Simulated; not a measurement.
# Rh2I: one candidate structure, part 2 of 3

Where does Rh2I go from the start given, AlB2 type (P6/mmm, No. 191)?

DFT PBE, scalar-relativistic, plane waves, PAW. The steps go on from the part before.

## 4. Coarse relaxation

The input, input.yaml:

```yaml
crystal:
  lattice:
    - [4.4671402239, 0.0, 0.0]
    - [-2.233570112, 3.8686569162, 0.0]
    - [0.0, 0.0, 3.1831551159]
  atoms:
    - { symbol: Rh, position: [0.3333333333, 0.6666666667, 0.5] }
    - { symbol: Rh, position: [0.6666666667, 0.3333333333, 0.5] }
    - { symbol: I, position: [0.0, 0.0, 0.0] }
basis:
  ecutwfc: 420
kpoints:
  mp_grid: { grid: [6, 6, 6] }
hamiltonian:
  xc: pbe
scf:
  occupations: { method: gaussian, width: 0.1 }
  lower_state_search: "off"
output:
  forces: true
  stress: true
  eigenvalues: true
relax:
  adjacent_minimum: "off"
  f_tol: 0.04
  max_steps: 70
  cell: { stress_tol: 0.4 }
```

The run is started by

```console
dft run input.yaml --threads 1 --pin off --max-ram 2560MiB --backend cpu --events-out ev --progress --plain --runs-dir out
```

The program printed:

```text
Warning: RAYON_NUM_THREADS=1 ignored (pool sized by the plan → 1); use --threads N
Engine: dft, x86_64-unknown-linux-gnu
Pseudopotentials: kind: paw
Pseudopotential: Rh, paw, valence charge 17, recommended cutoff 420 eV (normal), Rh.paw
Pseudopotential: I, paw, valence charge 17, recommended cutoff 420 eV (normal), I.paw
Functional definition: PBE
  parameter kappa = 0.804
  parameter beta = 0.06672455060314922
  exchange = pbe_x(kappa = kappa, mu = beta*pi^2/3)
  correlation = pbe_c(beta = beta)
Crystal: 3 atoms, lattice volume = 55.011 Å³
Basis set: ecut = 420 eV, 1073 PW (Γ), exchange–correlation on 60×60×48 points (8 copies of the dense FFT grid, shifted against one another)
Bands: 31, of which v1, the nominal top of the filled ones, is band 26 counted from 1 (25 counted from 0)
Symmetry: 24 space group operations
Space group: P6/mmm (ITA 191), of the structure as read, at distance tolerance 3.8e-5 Å
k-points: 28 of 216
Non-local potential: Rh, projectors of the file, l = 0: 3, l = 1: 2, l = 2: 2, l = 3: 1
Non-local potential: I, projectors of the file, l = 0: 2, l = 1: 2, l = 2: 2, l = 3: 2
PAW form: soft (Blöchl's): semilocal exchange-correlation on the pseudo side does not see the compensation charge
PAW one-centre angular grid: Rh, 590 points (default); XC on 64 Gauss nodes
PAW one-centre angular grid: I, 590 points (default); XC on 64 Gauss nodes
Initial density: superposition of atomic densities (neutral atoms: chi_scale 0, normalization atom), corrected by the library's trained network
Initial wavefunctions: pseudopotential atomic-orbital guess
Functional: x = pbe(κ = 0.804, μ = 0.2195149727645171), c = pbe(β = 0.06672455060314922)
SCF iter   1: F=—  HF=-20316.272647 eV  |F-HF|=—  |Δ(HF+E_count)|=         —  Δρ=6.54e-3  dr2=1.32e-2  ethr=1.77e-3  ⟨swp⟩=6.2  Hψ=3687  notcnv=0
preconditioner: auto → Kerker (q_TF=auto, 2.694 Å⁻¹)  [metal: Δε(μ)=0.006 eV  Ē_g=7.326 eV  σ=0.100 eV  W_gap=0.03  n_scr=20 (ndim 8)  ℏωp=25.0 eV  f_vac=0.000  D(μ)=3.60/eV (n_scr^D=44)]
SCF iter   2: F=—  HF=-20316.272663 eV  |F-HF|=—  |Δ(HF+E_count)|=   1.66e-5  Δρ=3.25e-3  dr2=4.89e-3  ethr=2.58e-5  ⟨swp⟩=1.8  Hψ=1163  notcnv=0
SCF iter   3: F=—  HF=-20316.272494 eV  |F-HF|=—  |Δ(HF+E_count)|=   1.69e-4  Δρ=7.80e-4  dr2=5.02e-4  ethr=9.59e-6  ⟨swp⟩=2.4  Hψ=1231  notcnv=0  defer=3
SCF iter   4: F=—  HF=-20316.272421 eV  |F-HF|=—  |Δ(HF+E_count)|=   7.32e-5  Δρ=2.31e-4  dr2=3.03e-5  ethr=9.85e-7  ⟨swp⟩=2.1  Hψ=1146  notcnv=0  defer=2
SCF iter   5: F=—  HF=-20316.272407 eV  |F-HF|=—  |Δ(HF+E_count)|=   1.38e-5  Δρ=9.45e-5  dr2=2.96e-6  ethr=5.94e-8  ⟨swp⟩=2.0  Hψ=1162  notcnv=0  defer=3
SCF iter   6: F=—  HF=-20316.272408 eV  |F-HF|=—  |Δ(HF+E_count)|=   4.84e-7  Δρ=2.14e-5  dr2=2.03e-7  ethr=5.80e-9  ⟨swp⟩=2.0  Hψ=1149  notcnv=0  defer=3
SCF iter   7: F=-20316.272408 eV  HF=-20316.272408 eV  |F-HF|=6.95e-9  |Δ(HF+E_count)|=   2.52e-9  Δρ=5.19e-6  dr2=1.48e-8  ethr=1.96e-10  ⟨swp⟩=7.9  Hψ=3513  notcnv=0
SCF 1 converged in 7 iterations: F = -20316.272408 eV  dr2 = 1.48e-8
relax step   1: F+E_penalty+E_count = -20316.27240770 eV  Δ(F+E_penalty+E_count) = +0.000e0 eV  max|allowed force component| = 1.264e-16 eV/Å  Δτ_max = 0.0000 Å  P = +1.013 GPa  Ω = 55.011 Å³  (7 SCF iters, dr2 threshold 1.00e-7 eV, accepted)
Crystal: 3 atoms, lattice volume = 56.992 Å³
Basis set: ecut = 420 eV, 1121 PW (Γ), exchange–correlation on 60×60×48 points (8 copies of the dense FFT grid, shifted against one another)
Initial density: handed on by an earlier stage of this run
Initial wavefunctions: those handed on with the density
iter 1 solved again at ethr=4.14e-5 eV; its pass at ethr=3.10e-3 eV (dr2=2.11e-2 eV) is discarded
SCF iter   1: F=—  HF=-20316.306913 eV  |F-HF|=—  |Δ(HF+E_count)|=         —  Δρ=6.41e-3  dr2=2.20e-2  ethr=4.14e-5  ⟨swp⟩=1.5  Hψ=4972  notcnv=0
preconditioner: auto → Kerker (q_TF=auto, 2.678 Å⁻¹)  [metal: Δε(μ)=0.009 eV  Ē_g=7.183 eV  σ=0.100 eV  W_gap=0.05  n_scr=20 (ndim 8)  ℏωp=24.6 eV  f_vac=0.000  D(μ)=4.47/eV (n_scr^D=46)]
SCF iter   2: F=—  HF=-20316.302831 eV  |F-HF|=—  |Δ(HF+E_count)|=   4.08e-3  Δρ=3.27e-3  dr2=8.49e-3  ethr=4.14e-5  ⟨swp⟩=1.1  Hψ=870  notcnv=0
SCF iter   3: F=—  HF=-20316.300561 eV  |F-HF|=—  |Δ(HF+E_count)|=   2.27e-3  Δρ=9.71e-4  dr2=9.44e-4  ethr=1.67e-5  ⟨swp⟩=2.1  Hψ=1111  notcnv=0
SCF iter   4: F=—  HF=-20316.300337 eV  |F-HF|=—  |Δ(HF+E_count)|=   2.24e-4  Δρ=3.36e-4  dr2=3.29e-5  ethr=1.85e-6  ⟨swp⟩=2.0  Hψ=1163  notcnv=0
SCF iter   5: F=—  HF=-20316.300345 eV  |F-HF|=—  |Δ(HF+E_count)|=   8.36e-6  Δρ=7.93e-5  dr2=2.79e-6  ethr=6.45e-8  ⟨swp⟩=2.4  Hψ=1422  notcnv=0
SCF iter   6: F=-20316.300345 eV  HF=-20316.300345 eV  |F-HF|=2.92e-8  |Δ(HF+E_count)|=   3.08e-8  Δρ=2.65e-5  dr2=2.69e-7  ethr=5.88e-10  ⟨swp⟩=7.4  Hψ=4097  notcnv=0
SCF 2 converged in 6 iterations: F = -20316.300345 eV  dr2 = 2.69e-7
relax step   2: F+E_penalty+E_count = -20316.30034531 eV  Δ(F+E_penalty+E_count) = -2.794e-2 eV  max|allowed force component| = 3.084e-17 eV/Å  Δτ_max = 0.0000 Å  P = -1.487 GPa  Ω = 56.992 Å³  energy of the carried Pulay correction = -5.860e-4 eV  (6 SCF iters, dr2 threshold 3.00e-7 eV, accepted)
Crystal: 3 atoms, lattice volume = 56.104 Å³
iter 1 solved again at ethr=5.52e-6 eV; its pass at ethr=3.10e-3 eV (dr2=2.81e-3 eV) is discarded
SCF iter   1: F=—  HF=-20316.304307 eV  |F-HF|=—  |Δ(HF+E_count)|=         —  Δρ=1.84e-3  dr2=2.92e-3  ethr=5.52e-6  ⟨swp⟩=2.0  Hψ=4864  notcnv=0
preconditioner: auto → Kerker (q_TF=auto, 2.685 Å⁻¹)  [metal: Δε(μ)=0.033 eV  Ē_g=7.282 eV  σ=0.100 eV  W_gap=0.18  n_scr=20 (ndim 8)  ℏωp=24.8 eV  f_vac=0.000  D(μ)=3.97/eV (n_scr^D=44)]
SCF iter   2: F=—  HF=-20316.303988 eV  |F-HF|=—  |Δ(HF+E_count)|=   3.19e-4  Δρ=9.98e-4  dr2=1.08e-3  ethr=5.52e-6  ⟨swp⟩=1.1  Hψ=872  notcnv=0
SCF iter   3: F=—  HF=-20316.303775 eV  |F-HF|=—  |Δ(HF+E_count)|=   2.12e-4  Δρ=2.36e-4  dr2=7.01e-5  ethr=2.12e-6  ⟨swp⟩=1.5  Hψ=935  notcnv=0
SCF iter   4: F=—  HF=-20316.303769 eV  |F-HF|=—  |Δ(HF+E_count)|=   6.79e-6  Δρ=5.49e-5  dr2=9.29e-7  ethr=1.37e-7  ⟨swp⟩=2.0  Hψ=1186  notcnv=0
iter 5 did not close the SCF: its close was put off for the readings that it lacked (scf_convergence_deferred on its scf_iter line)
SCF iter   5: F=-20316.303769 eV  HF=-20316.303769 eV  |F-HF|=7.41e-8  |Δ(HF+E_count)|=   7.96e-8  Δρ=1.49e-5  dr2=1.77e-7  ethr=1.82e-9  ⟨swp⟩=2.0  Hψ=1489  notcnv=0
SCF iter   6: F=-20316.303769 eV  HF=-20316.303769 eV  |F-HF|=1.02e-8  |Δ(HF+E_count)|=   1.93e-8  Δρ=5.52e-6  dr2=2.18e-8  ethr=3.46e-10  ⟨swp⟩=3.6  Hψ=3710  notcnv=0
SCF 3 converged in 6 iterations: F = -20316.303769 eV  dr2 = 2.18e-8
relax step   3: F+E_penalty+E_count = -20316.30376874 eV  Δ(F+E_penalty+E_count) = -3.423e-3 eV  max|allowed force component| = 4.009e-17 eV/Å  Δτ_max = 0.0000 Å  P = +0.901 GPa  Ω = 56.104 Å³  energy of the carried Pulay correction = -1.823e-4 eV  (6 SCF iters, dr2 threshold 3.00e-7 eV, accepted)
Crystal: 3 atoms, lattice volume = 56.459 Å³
iter 1 solved again at ethr=9.17e-7 eV; its pass at ethr=3.10e-3 eV (dr2=4.68e-4 eV) is discarded
SCF iter   1: F=—  HF=-20316.304821 eV  |F-HF|=—  |Δ(HF+E_count)|=         —  Δρ=6.02e-4  dr2=3.48e-4  ethr=9.17e-7  ⟨swp⟩=2.6  Hψ=4200  notcnv=0
preconditioner: auto → Kerker (q_TF=auto, 2.682 Å⁻¹)  [metal: Δε(μ)=0.029 eV  Ē_g=7.254 eV  σ=0.100 eV  W_gap=0.16  n_scr=20 (ndim 8)  ℏωp=24.7 eV  f_vac=0.000  D(μ)=4.18/eV (n_scr^D=44)]
SCF iter   2: F=—  HF=-20316.304781 eV  |F-HF|=—  |Δ(HF+E_count)|=   4.03e-5  Δρ=3.22e-4  dr2=1.33e-4  ethr=6.83e-7  ⟨swp⟩=1.0  Hψ=868  notcnv=0
SCF iter   3: F=—  HF=-20316.304754 eV  |F-HF|=—  |Δ(HF+E_count)|=   2.72e-5  Δρ=7.99e-5  dr2=8.38e-6  ethr=2.60e-7  ⟨swp⟩=1.4  Hψ=921  notcnv=0
iter 4 did not close the SCF: its close was put off for the readings that it lacked (scf_convergence_deferred on its scf_iter line)
SCF iter   4: F=-20316.304752 eV  HF=-20316.304752 eV  |F-HF|=1.42e-8  |Δ(HF+E_count)|=   1.68e-6  Δρ=2.12e-5  dr2=7.63e-8  ethr=1.64e-8  ⟨swp⟩=2.0  Hψ=1193  notcnv=0
iter 5 did not close the SCF: its close was put off for the readings that it lacked (scf_convergence_deferred on its scf_iter line)
SCF iter   5: F=-20316.304752 eV  HF=-20316.304752 eV  |F-HF|=2.49e-9  |Δ(HF+E_count)|=  4.00e-10  Δρ=6.15e-6  dr2=1.22e-8  ethr=1.50e-10  ⟨swp⟩=2.0  Hψ=1494  notcnv=0
SCF iter   6: F=-20316.304752 eV  HF=-20316.304752 eV  |F-HF|=3.57e-10  |Δ(HF+E_count)|=  5.89e-10  Δρ=2.01e-6  dr2=1.17e-9  ethr=2.40e-11  ⟨swp⟩=2.6  Hψ=3101  notcnv=0
SCF 4 converged in 6 iterations: F = -20316.304752 eV  dr2 = 1.17e-9
relax step   4: F+E_penalty+E_count = -20316.30475210 eV  Δ(F+E_penalty+E_count) = -9.834e-4 eV  max|allowed force component| = 6.168e-17 eV/Å  Δτ_max = 0.0000 Å  P = +0.011 GPa  Ω = 56.459 Å³  energy of the carried Pulay correction = -3.345e-4 eV  (6 SCF iters, dr2 threshold 3.00e-7 eV, accepted)
Initial wavefunctions: pseudopotential atomic-orbital guess (no wavefunctions were taken with the density)
iter 1 solved again at ethr=2.04e-7 eV; its pass at ethr=3.10e-3 eV (dr2=1.04e-4 eV) is discarded
SCF iter   1: F=—  HF=-20316.303488 eV  |F-HF|=—  |Δ(HF+E_count)|=         —  Δρ=8.46e-4  dr2=9.10e-6  ethr=2.04e-7  ⟨swp⟩=3.2  Hψ=5701  notcnv=0
preconditioner: auto → Kerker (q_TF=auto, 2.682 Å⁻¹)  [metal: Δε(μ)=0.031 eV  Ē_g=7.256 eV  σ=0.100 eV  W_gap=0.17  n_scr=20 (ndim 8)  ℏωp=24.7 eV  f_vac=0.000  D(μ)=4.15/eV (n_scr^D=44)]
SCF iter   2: F=—  HF=-20316.304844 eV  |F-HF|=—  |Δ(HF+E_count)|=   1.36e-3  Δρ=4.30e-4  dr2=2.31e-6  ethr=1.78e-8  ⟨swp⟩=2.0  Hψ=1073  notcnv=0
SCF iter   3: F=—  HF=-20316.305300 eV  |F-HF|=—  |Δ(HF+E_count)|=   4.56e-4  Δρ=1.17e-5  dr2=8.67e-9  ethr=4.52e-9  ⟨swp⟩=2.0  Hψ=1143  notcnv=0
iter 4 did not close the SCF: its close was put off for the readings that it lacked (scf_convergence_deferred on its scf_iter line)
SCF iter   4: F=-20316.305300 eV  HF=-20316.305300 eV  |F-HF|=6.15e-10  |Δ(HF+E_count)|=   2.55e-7  Δρ=1.44e-6  dr2=6.29e-10  ethr=1.70e-11  ⟨swp⟩=2.0  Hψ=1576  notcnv=0
iter 5 did not close the SCF: its close was put off for the readings that it lacked (scf_convergence_deferred on its scf_iter line)
SCF iter   5: F=-20316.305300 eV  HF=-20316.305300 eV  |F-HF|=2.91e-11  |Δ(HF+E_count)|=  7.60e-10  Δρ=3.67e-7  dr2=1.06e-10  ethr=1.23e-12  ⟨swp⟩=2.0  Hψ=1200  notcnv=0
SCF iter   6: F=-20316.305300 eV  HF=-20316.305300 eV  |F-HF|=7.28e-12  |Δ(HF+E_count)|=  3.64e-12  Δρ=1.31e-7  dr2=9.97e-12  ethr=1.00e-12  ⟨swp⟩=3.2  Hψ=3076  notcnv=0
SCF 5 converged in 6 iterations: F = -20316.305300 eV  dr2 = 9.97e-12
relax step   5: F+E_penalty+E_count = -20316.30529977 eV  Δ(F+E_penalty+E_count) = -5.477e-4 eV  max|allowed force component| = 6.322e-17 eV/Å  Δτ_max = 0.0000 Å  P = +0.031 GPa  Ω = 56.459 Å³  stress off target by 1.14e-1 GPa  SCF on the basis re-selected at this cell (its energy is not comparable with the rows above)  (6 SCF iters)
basis re-selected at this cell: Δ(F+E_penalty+E_count) = -5.477e-4 eV, ΔP = +0.021 GPa vs the last step (what re-selecting the basis moved, of the pressure what is left beyond the Pulay correction that the steps carried, after the strain that the cell walked since its last selection, with what the two solves' SCF thresholds leave and, on support functions, any second-order correction that the steps lacked; it is no measure of the basis error at this ecutwfc). This SCF's stress stands 1.14e-1 GPa from its target on what of the cell is left free (relax.cell.stress_tol is 4.00e-1 GPa) and its largest allowed force component is 6.32e-17 eV/Å (relax.f_tol is 4.00e-2 eV/Å): within both
SCF converged after 6 iterations
Free energy (F): -20316.305300 eV
Harris-Foulkes:  -20316.305300 eV  (|F-HF|=7.28e-12)
Internal energy: -20316.284565 eV  (E = F + TS)
E sigma→0 (E₀):  -20316.294932 eV
Entropy (-TS):   -0.020735 eV (-6.912 meV/atom)
Fermi energy:    16.901878 eV
--- Per-component energies (eV) ---
  E_band       = -563.889173
  E_kinetic    = 1340.864104
  E_local      = -5135.802462  (includes V_loc(G=0)·N_el)
  E_nonlocal   = 624.724560
  E_hartree    = 2125.738385
  E_xc         = -571.193545
  E_vxc        = -684.758793  (∫ρ·V_xc dr)
  E_paw        = -11991.509418  (= ΣΔE_a)
  E_vpaw       = -960.395219  (= ΣTr[D̂ρ^β])
  E_aug_tail   = 0.001691  (compensation charges beyond the density's cutoff)
  E_ewald      = -6709.107879
  E_smearing   = -0.020735  (= −TS)
  E_closure    = 0.000000  (closes the sum)
  Σ components = -20316.305300   (vs F -20316.305300, Δ=0.00e0)
--- Forces (eV/Å), atoms counted from 1 ---
  atom   1  Rh     0.00000000     0.00000000    -0.00000000
  atom   2  Rh    -0.00000000    -0.00000000     0.00000000
  atom   3  I      0.00000000     0.00000000     0.00000000
  max |Σ_I F_I| component: 4.63e-18 eV/Å
--- Stress (GPa, compression-positive) ---
       -0.010089      -0.000000       0.000000
       -0.000000      -0.010089       0.000000
        0.000000       0.000000       0.114316
  P = ⅓ Tr σ = 0.0314 GPa (0.314 kbar)
--- Band table (eV; the first three rows and the last of 28) ---
  k-point 0: bands = ["-61.1132", "-60.9993", "-30.0539", "-30.0539", "-30.0331", "-30.0232", "-30.0232", "-29.3597", "-29.3597", "-28.9162", "-28.9162", "-28.7501", "-28.6445", "1.5542", "11.3776", "11.3776", "13.2742", "14.4237", "14.4237", "14.7464", "14.7464", "15.2092", "15.2950", "15.3918", "16.3681", "16.3681", "17.3793", "17.3793", "20.6583", "20.6583", "23.4994"]
  k-point 1: bands = ["-61.1128", "-60.9989", "-30.0531", "-30.0531", "-30.0291", "-30.0247", "-30.0247", "-29.3596", "-29.3596", "-28.9151", "-28.9151", "-28.7594", "-28.6522", "1.8208", "11.6071", "11.6071", "12.1241", "14.2393", "14.2393", "14.5912", "14.6368", "14.6368", "15.7889", "15.7974", "15.7974", "16.3967", "17.6700", "17.6700", "21.4025", "21.4025", "25.0530"]
  k-point 2: bands = ["-61.1120", "-60.9982", "-30.0516", "-30.0516", "-30.0277", "-30.0277", "-30.0211", "-29.3594", "-29.3594", "-28.9128", "-28.9128", "-28.7778", "-28.6676", "2.4771", "9.8975", "12.2197", "12.2197", "13.7832", "13.7832", "14.6147", "14.6147", "14.8119", "14.8119", "15.2912", "16.7323", "17.4273", "17.9299", "17.9299", "22.8644", "23.1622", "23.1622"]
  k-point 27: bands = ["-61.0549", "-61.0549", "-30.0512", "-30.0512", "-30.0292", "-30.0292", "-30.0166", "-29.4126", "-29.1357", "-29.1357", "-28.8589", "-28.7305", "-28.7305", "3.0347", "9.6164", "11.3163", "11.3163", "13.7904", "13.7904", "14.0427", "14.2568", "16.2029", "16.2029", "16.5857", "17.0368", "17.0368", "17.7528", "18.1593", "18.1593", "22.1674", "22.1674"]
--- Relaxed structure (4 steps of the walk, 4 accepted, 1 SCFs on fresh bases) ---
  F+E_penalty+E_count = -20316.30529977 eV   max|allowed force component| = 6.322e-17 eV/Å   (the final SCF, on the basis selected at the relaxed cell)
  cell:  # Å, volume = 56.4593 Å³
    - [4.410325312918951, 2.8500409911515436e-11, 7.917515343842132e-34]
    - [-2.2051626564841573, 3.8194537599271143, -6.244347479510422e-34]
    - [7.791047175305543e-34, -1.611940794890802e-34, 3.3516874294358887]
  atoms:
    - { symbol: Rh, position: [0.3333333333333333, 0.6666666666666666, 0.49999999999999994] }
    - { symbol: Rh, position: [0.6666666666666666, 0.3333333333333333, 0.49999999999999994] }
    - { symbol: I, position: [1.4603248775771365e-34, 1.901430544361608e-35, -3.3806894601443714e-35] }
```

It took 10 s on 1 thread of Intel Xeon Platinum 8375C at 2.90GHz (Ice Lake), shared host; peak memory 0.42 GiB.

Step by step:

```csv
step,energy from step 1 (eV/cell),largest force component (eV/Å),pressure (GPa),volume (Å³)
1,0.0000,0.0000,1.01,55.01
2,-0.0279,0.0000,-1.49,56.99
3,-0.0314,0.0000,0.90,56.10
4,-0.0323,0.0000,0.01,56.46
5,-0.0329,0.0000,0.03,56.46
```

Step 1 is the start. Step 5 repeats the geometry before it on a plane-wave basis chosen anew for that cell, so its energy need not be comparable with the rows above.

|  | before | after | change |
| --- | --- | --- | --- |
| a (Å) | 4.467 | 4.410 | -1.3 % |
| b (Å) | 4.467 | 4.410 | -1.3 % |
| c (Å) | 3.183 | 3.352 | +5.3 % |
| volume (Å³/atom) | 18.34 | 18.82 | +2.6 % |
| shortest distance (Å) | 2.579 | 2.546 | -1.3 % |
| space group (0.01 Å) | P6/mmm | P6/mmm | same |

Forces and stress were held to the start's 24 operations: a distortion of lower symmetry was not tested.

(Part 2 of 3 ends here.)
